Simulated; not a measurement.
# YS: how the settings move a single-point run

How sensitive is a single-point run of YS to its settings? A reference run comes first, then one run with altered input.

Computed with an electronic-structure code (reference: DFT, PBE, all-electron PAW with datasets made for the crystal, scalar-relativistic, unless a step's input says otherwise).

1 further run of the same task is left out (it didn't finish).

### Step 1. The starting structure

It takes space group Fm-3m (No. 225, cubic). Conventional cell: a = 5.525 Å, b = 5.525 Å, c = 5.525 Å, α = 90.00°, β = 90.00°, γ = 90.00°. Y (site symmetry m-3m) is surrounded by 6 S at 2.76 Å. Around S (site symmetry m-3m) lie 6 Y at 2.76 Å.

As a file:

```cif
data_structure
_symmetry_space_group_name_H-M 'P 1'
_symmetry_Int_Tables_number 1
_cell_length_a 3.9068
_cell_length_b 3.9068
_cell_length_c 3.9068
_cell_angle_alpha 60.000
_cell_angle_beta 60.000
_cell_angle_gamma 60.000
_cell_volume 42.16
loop_
_atom_site_label
_atom_site_type_symbol
_atom_site_fract_x
_atom_site_fract_y
_atom_site_fract_z
_atom_site_occupancy
Y1 Y 0.50000 0.50000 0.50000 1
S1 S 0.00000 0.00000 0.00000 1
```

### Step 2. Reference

input.yaml reads:

```yaml
crystal:
  lattice:
    - [0.0, 2.7624959638, 2.7624959638]
    - [2.7624959638, 0.0, 2.7624959638]
    - [2.7624959638, 2.7624959638, 0.0]
  atoms:
    - { symbol: "Y", position: [0.5, 0.5, 0.5] }
    - { symbol: S, position: [0.0, 0.0, 0.0] }
kpoints:
  mp_grid: { grid: [11, 11, 11] }
scf:
  occupations: { method: fermi_dirac, width: 0.05 }
hamiltonian:
  xc: pbe
  pseudopotentials: { kind: all_electron, datasets: crystal }
output:
  forces: true
  stress: true
  eigenvalues: true
  efg: { contact_densities: true }
```

Run with:

```sh
$ dft run input.yaml --threads 1 --pin off --max-ram 2048MiB --backend cpu --events-out ev --progress --plain --runs-dir out
```

From the output:

```text
[...]
Basis set: ecut = 240 eV, 339 PW (Γ), exchange–correlation on 40×40×40 points (8 copies of the dense FFT grid, shifted against one another)
[...]
k-points: 56 of 1331
[...]
SCF iter   1: F=—  HF=-102986.219896 eV  |F-HF|=—  |Δ(HF+E_count)|=         —  Δρ=3.03e-2  dr2=7.52e-1  ethr=4.53e-3  ⟨swp⟩=2.8  Hψ=4570  notcnv=0
preconditioner: auto → Kerker (q_TF=auto, 2.345 Å⁻¹)  [metal: Δε(μ)=0.017 eV  Ē_g=10.907 eV  σ=0.050 eV  W_gap=0.09  n_scr=14 (ndim 8)  ℏωp=17.2 eV  f_vac=0.000  D(μ)=0.95/eV (n_scr^D=8)]
SCF iter   2: F=—  HF=-102986.096518 eV  |F-HF|=—  |Δ(HF+E_count)|=   1.23e-1  Δρ=1.73e-2  dr2=2.36e-1  ethr=4.42e-3  ⟨swp⟩=2.0  Hψ=1682  notcnv=0  defer=1
[...]
SCF iter   7: F=—  HF=-102986.052863 eV  |F-HF|=—  |Δ(HF+E_count)|=   3.84e-6  Δρ=2.56e-5  dr2=3.65e-7  ethr=5.60e-8  ⟨swp⟩=3.0  Hψ=1417  notcnv=0  defer=3
SCF iter   8: F=-102986.052863 eV  HF=-102986.052863 eV  |F-HF|=8.88e-10  |Δ(HF+E_count)|=   1.55e-7  Δρ=4.59e-6  dr2=9.15e-9  ethr=2.15e-9  ⟨swp⟩=3.1  Hψ=1639  notcnv=0  defer=2
[...]
SCF converged after 8 iterations
Free energy (F): -102986.052862 eV
[...]
E sigma→0 (E₀):  -102986.048519 eV
[...]
Fermi energy:    13.730740 eV
[...]
  P = ⅓ Tr σ = 0.2713 GPa (2.713 kbar)
[...]
```

It took 7 s on 1 thread of Arm Neoverse V1, shared host; peak memory 0.4 GiB.

### Step 3. A further run, with the input changed

Changes to input.yaml since step 2:

```diff
@@ -9,5 +9,6 @@
 kpoints:
-  mp_grid: { grid: [11, 11, 11] }
+  mp_grid: { grid: [9, 9, 9] }
 scf:
   occupations: { method: fermi_dirac, width: 0.05 }
+  convergence: { dr2_threshold: 0.0001 }
 hamiltonian:
@@ -15,2 +16,3 @@
   pseudopotentials: { kind: all_electron, datasets: crystal }
+  dispersion: d3bjatm
 output:
```

Run with:

```sh
$ dft run input.yaml --threads 1 --pin off --max-ram 2048MiB --backend cpu --events-out ev --progress --plain --runs-dir out
```

What it wrote:

```text
Warning: scf.convergence.dr2_threshold = 1e-4 eV is looser than this run's default, which is 1e-7 eV or tighter. The error in the forces grows as the threshold's square root, so leave the key out unless less accurate forces are enough
Warning: output.stress: scf.convergence.dr2_threshold = 1e-4 eV is looser than the 6.25e-8 eV advised for a printed stress on datasets or a basis made for the crystal, by an estimate of what a threshold leaves in their stress. Set scf.convergence.dr2_threshold to 6.25e-8 eV or tighter
hamiltonian.pseudopotentials.datasets: crystal makes datasets for this crystal and solves the spheres of its atoms anew in each pass: cutoff 240.0 eV, the density's 960.0 eV; for an error of 0.50 meV an atom under PBE, 1.0 meV for the cell; an energy difference from a run of another recipe may be off by several times the error for the cell, under r2SCAN by more, where some 0.1 meV an atom stays at smaller errors; S in spheres of 1.376 Å, 6 of its electrons in bands; Y in spheres of 1.376 Å, 11 of its electrons in bands
band count auto-derived: 15 (N_el = 17.0; filled up to band 9; 13 by the electrons, moments and atoms)
Y: output.efg is read without spin–orbit coupling, which moves field gradients at and beside such atoms by some per cent and up to a factor of two; PAW files take it under magnetization.noncollinear and magnetization.spin_orbit
Engine: dft
Pseudopotentials: kind: all_electron
Pseudopotential: Y, paw, valence charge 11, recommended cutoff 240 eV (normal), Koelling and Harmon's equation, gaussian nucleus
Pseudopotential: S, paw, valence charge 6, recommended cutoff 240 eV (normal), Koelling and Harmon's equation, gaussian nucleus
Functional definition: PBE
  parameter kappa = 0.804
  parameter beta = 0.06672455060314922
  exchange = pbe_x(kappa = kappa, mu = beta*pi^2/3)
  correlation = pbe_c(beta = beta)
Crystal: 2 atoms, lattice volume = 42.163 Å³
Basis set: ecut = 240 eV, 339 PW (Γ), exchange–correlation on 40×40×40 points (8 copies of the dense FFT grid, shifted against one another)
Bands: 15, of which v1, the nominal top of the filled ones, is band 9 counted from 1 (8 counted from 0)
Symmetry: 48 space group operations
Space group: Fm-3m (ITA 225), of the structure as read, at distance tolerance 3.5e-5 Å
k-points: 35 of 729
Non-local potential: Y, projectors of the file, l = 0: 2, l = 1: 2, l = 2: 2
Non-local potential: S, projectors of the file, l = 0: 1, l = 1: 1, l = 2: 2
PAW form: soft (Blöchl's): semilocal exchange-correlation on the pseudo side does not see the compensation charge
PAW one-centre angular grid: Y, 590 points (default); XC on its mesh's 1893 points in the sphere
PAW one-centre angular grid: S, 110 points (default); XC on its mesh's 1989 points in the sphere
Initial density: superposition of atomic densities (neutral atoms: chi_scale 0, normalization atom)
Initial wavefunctions: pseudopotential atomic-orbital guess
Functional: x = pbe(κ = 0.804, μ = 0.2195149727645171), c = pbe(β = 0.06672455060314922)
iter 1 solved again at ethr=4.52e-3 eV; its pass at ethr=1.00e-1 eV (dr2=7.68e-1 eV) is discarded
SCF iter   1: F=—  HF=-102986.983585 eV  |F-HF|=—  |Δ(HF+E_count)|=         —  Δρ=3.02e-2  dr2=7.51e-1  ethr=4.52e-3  ⟨swp⟩=2.6  Hψ=2843  notcnv=0
preconditioner: auto → Kerker (q_TF=auto, 2.345 Å⁻¹)  [metal: Δε(μ)=0.058 eV  Ē_g=10.881 eV  σ=0.050 eV  W_gap=0.27  n_scr=14 (ndim 8)  ℏωp=17.2 eV  f_vac=0.000  D(μ)=1.03/eV (n_scr^D=8)]
SCF iter   2: F=—  HF=-102986.860725 eV  |F-HF|=—  |Δ(HF+E_count)|=   1.23e-1  Δρ=1.73e-2  dr2=2.35e-1  ethr=4.42e-3  ⟨swp⟩=2.0  Hψ=1051  notcnv=0
SCF iter   3: F=—  HF=-102986.823972 eV  |F-HF|=—  |Δ(HF+E_count)|=   3.68e-2  Δρ=1.03e-2  dr2=7.11e-2  ethr=1.38e-3  ⟨swp⟩=3.0  Hψ=1131  notcnv=0
iter 4 solved again at ethr=2.15e-5 eV; its pass at ethr=4.18e-4 eV (dr2=3.65e-3 eV) is discarded
SCF iter   4: F=—  HF=-102986.815280 eV  |F-HF|=—  |Δ(HF+E_count)|=   8.69e-3  Δρ=3.46e-3  dr2=3.67e-3  ethr=2.15e-5  ⟨swp⟩=2.0  Hψ=2453  notcnv=0
SCF iter   5: F=—  HF=-102986.816470 eV  |F-HF|=—  |Δ(HF+E_count)|=   1.19e-3  Δρ=5.13e-4  dr2=1.31e-4  ethr=2.15e-5  ⟨swp⟩=2.7  Hψ=864  notcnv=0
SCF iter   6: F=—  HF=-102986.816573 eV  |F-HF|=—  |Δ(HF+E_count)|=   1.03e-4  Δρ=2.15e-4  dr2=2.10e-5  ethr=7.69e-7  ⟨swp⟩=2.7  Hψ=1184  notcnv=0
SCF iter   7: F=-102986.816582 eV  HF=-102986.816580 eV  |F-HF|=1.27e-6  |Δ(HF+E_count)|=   7.49e-6  Δρ=9.10e-5  dr2=4.29e-6  ethr=1.24e-7  ⟨swp⟩=2.0  Hψ=838  notcnv=0
3 of the run's printed levels, from -29.68 eV on, may lie off, as they stand: their residual norms reach 0.0013 eV (residual_norms_ev in the JSON report holds each one's)
SCF 1 converged in 7 iterations: F = -102986.816581 eV  dr2 = 4.29e-6
  Residual-converged pass: ⟨swp⟩=3.0  Hψ=1005  notcnv=0  max |occ|·‖R‖ = 2.0e-4 eV (tolerance 2.1e-4 eV)  dr2=4.24e-6  dr2_onsite=6.17e-7  max |Δocc| = 5.1e-8
SCF converged after 7 iterations
Free energy (F): -102986.816581 eV
Harris-Foulkes:  -102986.816579 eV  (|F-HF|=1.27e-6)
Internal energy: -102986.807921 eV  (E = F + TS)
E sigma→0 (E₀):  -102986.812251 eV
Entropy (-TS):   -0.008660 eV (-4.330 meV/atom)
Past the cutoff: the bands carry plane waves up to 1.75 times it, of which those up to 1.5 times it add -0.000152 eV an atom, each by itself; the spheres take 0.000067 eV an atom off the energy for waves past 1.75 times it
By the cutoff:   a pressure is off by up to 0.005 GPa (1.2 times the spheres' own share and the shells' term, over an atom's volume, and 0.004 GPa: a bound that held against runs at twice the plane waves)
Past the cutoffs: a stress includes 0.0012 GPa for waves and charges beyond them, in addition to the slope of what the spheres take
In the spheres:  the bands' charges fall short by 1.2e-7 e at most (sound up to 1e-3)
Fermi energy:    13.756261 eV
--- Per-component energies (eV) ---
  The terms above E_closure are by the made datasets' own strengths, without shells solved beside the bands.
--- Forces (eV/Å), atoms counted from 1 ---
  atom   1  Y      0.00000000    -0.00000000    -0.00000000
  atom   2  S     -0.00000000     0.00000000     0.00000000
  max |Σ_I F_I| component: 1.03e-29 eV/Å
--- Stress (GPa, compression-positive) ---
       -2.586860       0.000000       0.000000
       -0.000000      -2.586860       0.000000
        0.000000       0.000000      -2.586860
  P = ⅓ Tr σ = -2.5869 GPa (-25.869 kbar)
--- PAW observables at the nuclei: V_zz in 10²¹ V/m², potentials from the cell's mean, atoms counted from 1 ---
  atom   1  Y  V_zz =    +0.000000   η = 0.0000   by run symmetry: forbidden
            electrostatic potential = -5716.419710 V   contact ρ = 443952.255237 e/Å³
  atom   2  S  V_zz =    -0.000000   η = 0.0000   by run symmetry: forbidden
            electrostatic potential = -1636.956092 V   contact ρ = 19782.013294 e/Å³
--- Band table (eV; the first three rows and the last of 35) ---
  k-point 0: bands = ["-29.7086", "-9.6458", "-9.6458", "-9.6458", "-1.3391", "10.2834", "10.2834", "10.2834", "13.5779", "13.5779", "13.5779", "14.3882", "14.3882"]
  k-point 1: bands = ["-29.7055", "-9.6960", "-9.6494", "-9.6494", "-1.2084", "9.6385", "9.9570", "9.9570", "13.7034", "13.8176", "13.8176", "14.9281", "14.9281"]
  k-point 2: bands = ["-29.6977", "-9.8189", "-9.6583", "-9.6583", "-0.8670", "8.4452", "9.3424", "9.3424", "13.9531", "14.4419", "14.4419", "16.2334", "16.2334"]
  k-point 34: bands = ["-29.6744", "-9.8817", "-9.8301", "-9.7687", "-0.4687", "8.0848", "8.5809", "8.6252", "14.1112", "15.0979", "16.4904", "17.2693", "17.3915"]
```

It took 5.3 s on 1 thread of Arm Neoverse V1, shared host; peak memory 0.37 GiB.

### Step 4. Checking the result

The run converged and reported no error, with warnings (crystal datasets made, force scf threshold loose, gradients without spin orbit). Its log warns: «scf.convergence.dr2_threshold = 1e-4 eV is looser than this run's default, which is 1e-7 eV or tighter. The error in the forces grows as the threshold's square root ...»

Look at the input: scf.convergence.dr2_threshold is 0.0001. With so loose a criterion, "converged" says little: forces and stress carry the leftover error to first order.

The way back: delete scf.convergence.dr2_threshold (the default then holds).

The energy moves by -381.9 meV/atom, nearly all of it the dispersion term itself (-377.2 meV/atom); that offset belongs to the model and is no gain or loss of stability; the pressure goes from 0.3 to -2.6 GPa.

### Step 5. All runs together

```
                                                                run     ending                                     energy change  pressure (GPa)  gap (eV)  force (eV/Å)  cycles   time
                                                          reference  converged                                                 0             0.3      0.00          0.00       8    7 s
1: mp_grid.grid [9, 9, 9], dr2_threshold 0.0001, dispersion d3bjatm  converged  -381.9 meV/atom (offset of the dispersion model)            -2.6      0.00          0.00       7  5.3 s
```

Residual by cycle in the longest SCF loop of each run; runs are numbered as in the table. The quantity is the density residual dr2, in eV.

```
cycle  reference    run 1
    1      0.752    0.751
    2      0.236    0.235
    3    0.00955   0.0711
    4     6.9e-4  0.00367
    5     5.3e-5   1.3e-4
    6     9.5e-6   2.1e-5
    7     3.6e-7   4.3e-6
    8     9.1e-9        -
```

**Reading.** The energy moves by -381.9 meV/atom, nearly all of it the dispersion term itself (-377.2 meV/atom); that offset belongs to the model and is no gain or loss of stability; the pressure goes from 0.3 to -2.6 GPa.
